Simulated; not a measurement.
# CH7GaOSi: geometry optimisation

The task: find the minimum of CH7GaOSi nearest to the start.

Method: RKS PBE0-D4/def2-SVP; program: unnamed code.

### Step 1. Where the work starts


Atoms are counted from 1 here; the program's logs count them from 0.

Bond lengths: C1–Si2 1.884 Å, C1–H5 1.108 Å, C1–H6 1.108 Å, C1–H7 1.108 Å, Si2–H8 1.508 Å, Si2–H9 1.507 Å, Si2–H10 1.511 Å, Ga3–O4 1.840 Å, O4–H11 0.974 Å. Angles: Si2–C1–H5 111.0°, Si2–C1–H6 110.9°, Si2–C1–H7 108.3°, H5–C1–H6 108.3°, H5–C1–H7 109.2°, H6–C1–H7 109.1°, C1–Si2–H8 111.4°, C1–Si2–H9 111.6°, C1–Si2–H10 111.5°, H8–Si2–H9 107.5°, H8–Si2–H10 107.4°, H9–Si2–H10 107.2°, Ga3–O4–H11 127.1°.

Geometry (Å):

```
C    -0.68467    1.20038   -0.27336
Si    0.15142    0.27900    1.14130
Ga    2.09292   -1.88880   -1.40766
O     0.26345   -1.73506   -1.52245
H    -0.16141    2.15257   -0.49140
H    -1.73962    1.43232   -0.02568
H    -0.65682    0.55531   -1.17354
H    -0.53425   -1.03465    1.42246
H     0.13258    1.08277    2.41649
H     1.59745   -0.02546    0.82515
H    -0.39565   -2.07529   -0.89071
```

### Step 2. Relaxation

The input, input.yaml:

```yaml
crystal:
  periodic: [false, false, false]
  atoms:
    - { symbol: C, position_ang: [-0.684671, 1.200383, -0.273359] }
    - { symbol: Si, position_ang: [0.151418, 0.279003, 1.141301] }
    - { symbol: Ga, position_ang: [2.092924, -1.888801, -1.407655] }
    - { symbol: O, position_ang: [0.263446, -1.73506, -1.522451] }
    - { symbol: H, position_ang: [-0.161411, 2.152568, -0.491399] }
    - { symbol: H, position_ang: [-1.739617, 1.432316, -0.025677] }
    - { symbol: H, position_ang: [-0.656821, 0.555312, -1.173542] }
    - { symbol: H, position_ang: [-0.534248, -1.034645, 1.422456] }
    - { symbol: H, position_ang: [0.132579, 1.082773, 2.416487] }
    - { symbol: H, position_ang: [1.597445, -0.025457, 0.825147] }
    - { symbol: H, position_ang: [-0.395645, -2.075292, -0.890708] }
basis:
  gaussian: { orbitals: def2-SVP }
hamiltonian:
  xc: pbe0
  dispersion: d4
output:
  forces: true
relax:
  f_tol: 0.003
  max_steps: 120
```

Command:

```
$ dft run input.yaml --threads 1 --pin off --max-ram 2560MiB --backend cpu --events-out ev --progress --plain --runs-dir out
```

Output, cut to the lines that bear on the results:

```text
Warning: RAYON_NUM_THREADS=1 ignored (pool sized by the plan → 1); use --threads N
[...]
Functional definition: PBE0
[...]
1199 factors; integrals over basis functions are off by at most 3.8e-4 eV
[...]
mean field -63429.08250621 eV, -2330.9757883268 hartree, gradient 3.8e-5 eV, S^2 0.000000; 0 other end points of the search recorded, 0 dependent functions left out
[...]
reference -63429.08253765 eV, -2330.9757894823 hartree; 33, 33 occupied and 80, 80 virtual orbitals, 1199 factors
relax step   1: F+E_penalty+E_count = -63429.28517265 eV  Δ(F+E_penalty+E_count) = +0.000e0 eV  max|allowed force component| = 4.022e-1 eV/Å  Δτ_max = 0.0000 Å  (25 SCF iters, accepted)
[...]
relax step   4: F+E_penalty+E_count = -63429.29460636 eV  Δ(F+E_penalty+E_count) = -5.599e-3 eV  max|allowed force component| = 4.888e-1 eV/Å  Δτ_max = 0.0339 Å  (25 SCF iters, accepted)
[...]
relax step   7: F+E_penalty+E_count = -63429.30154114 eV  Δ(F+E_penalty+E_count) = -1.489e-3 eV  max|allowed force component| = 2.131e-2 eV/Å  Δτ_max = 0.0369 Å  (25 SCF iters, accepted)
[...]
relax step  10: F+E_penalty+E_count = -63429.30209960 eV  Δ(F+E_penalty+E_count) = -9.644e-5 eV  max|allowed force component| = 1.825e-2 eV/Å  Δτ_max = 0.0082 Å  (24 SCF iters, accepted)
[...]
relax step  13: F+E_penalty+E_count = -63429.30217747 eV  Δ(F+E_penalty+E_count) = -9.335e-6 eV  max|allowed force component| = 6.466e-3 eV/Å  Δτ_max = 0.0081 Å  (23 SCF iters, accepted)
[...]
relax step  15: F+E_penalty+E_count = -63429.30218478 eV  Δ(F+E_penalty+E_count) = -1.584e-6 eV  max|allowed force component| = 9.752e-4 eV/Å  Δτ_max = 0.0012 Å  (19 SCF iters, accepted)
1199 factors; integrals over basis functions are off by at most 3.6e-4 eV
[...]
mean field -63429.10233122 eV, -2330.9765168826 hartree, gradient 3.5e-5 eV, S^2 0.000000; 1 other end points of the search recorded, 0 dependent functions left out
[...]
reference -63429.10236282 eV, -2330.9765180440 hartree; 33, 33 occupied and 80, 80 virtual orbitals, 1199 factors
Total energy: -63429.30221638 eV, -2330.9838625267 hartree
Atom 0 at    -0.688893     1.205223    -0.259580 Å, force    -0.000894     0.000706     0.000229 eV/Å
Atom 1 at     0.153368     0.298039     1.146984 Å, force     0.000687     0.000075    -0.000213 eV/Å
Atom 2 at     2.087073    -2.001295    -1.439124 Å, force    -0.000832    -0.000043     0.000221 eV/Å
Atom 3 at     0.296397    -1.700842    -1.485644 Å, force     0.000163     0.000251    -0.000369 eV/Å
Atom 4 at    -0.185339     2.161204    -0.469147 Å, force     0.000043    -0.000838     0.000300 eV/Å
Atom 5 at    -1.741039     1.417562    -0.015790 Å, force     0.000383    -0.000251    -0.000657 eV/Å
Atom 6 at    -0.647548     0.572025    -1.158293 Å, force     0.000043    -0.000092     0.000653 eV/Å
Atom 7 at    -0.508995    -1.014498     1.432607 Å, force    -0.000038     0.000975    -0.000159 eV/Å
Atom 8 at     0.113701     1.101014     2.410845 Å, force    -0.000100    -0.000707    -0.000249 eV/Å
Atom 9 at     1.595677     0.025493     0.840696 Å, force     0.000006     0.000172     0.000148 eV/Å
Atom 10 at    -0.409003    -2.120824    -0.982955 Å, force     0.000540    -0.000249     0.000097 eV/Å
Dipole moment:    -0.066240    -0.156767     0.003669 e Å
```

It took 63 s on 1 thread of Intel Xeon 6975P-C (Granite Rapids), shared host; peak memory 0.27 GiB.

The steps of the relaxation: (the energy doesn't fall at every step)

```
step  energy from step 1 (eV)  largest force component (eV/Å)
   1                   0.0000                          0.4022
   2                  -0.0006                          0.7056
   3                  -0.0038                          0.6573
   4                  -0.0094                          0.4888
   5                  -0.0149                          0.1072
   6                  -0.0127                          0.2812
   7                  -0.0164                          0.0213
   8                  -0.0166                          0.0207
   9                  -0.0168                          0.0325
  10                  -0.0169                          0.0182
  11                  -0.0170                          0.0075
  12                  -0.0170                          0.0086
  13                  -0.0170                          0.0065
  14                  -0.0170                          0.0036
  15                  -0.0170                          0.0010
```

Bonds that changed most:

```
   bond  before (Å)  after (Å)  change (Å)
 Ga3–O4       1.840      1.816      -0.023
Si2–H10       1.511      1.499      -0.012
 O4–H11       0.974      0.963      -0.012
 Si2–H8       1.508      1.498      -0.011
 C1–Si2       1.884      1.874      -0.010
 Si2–H9       1.507      1.498      -0.010
  C1–H7       1.108      1.100      -0.008
  C1–H5       1.108      1.101      -0.008
```

### Step 3. Outcome

| quantity | value |
| --- | --- |
| energy gained | 0.0170 eV |
| root mean square move | 0.057 Å |
| dipole moment | 0.82 D |

In words: Bond lengths: C1–Si2 1.874 Å, C1–H5 1.101 Å, C1–H6 1.101 Å, C1–H7 1.100 Å, Si2–H8 1.498 Å, Si2–H9 1.498 Å, Si2–H10 1.499 Å, Ga3–O4 1.816 Å, O4–H11 0.963 Å. Angles: Si2–C1–H5 111.0°, Si2–C1–H6 110.9°, Si2–C1–H7 108.5°, H5–C1–H6 108.2°, H5–C1–H7 109.1°, H6–C1–H7 109.1°, C1–Si2–H8 111.6°, C1–Si2–H9 111.2°, C1–Si2–H10 111.5°, H8–Si2–H9 107.3°, H8–Si2–H10 107.8°, H9–Si2–H10 107.2°, Ga3–O4–H11 129.6°. No frequencies were computed here.
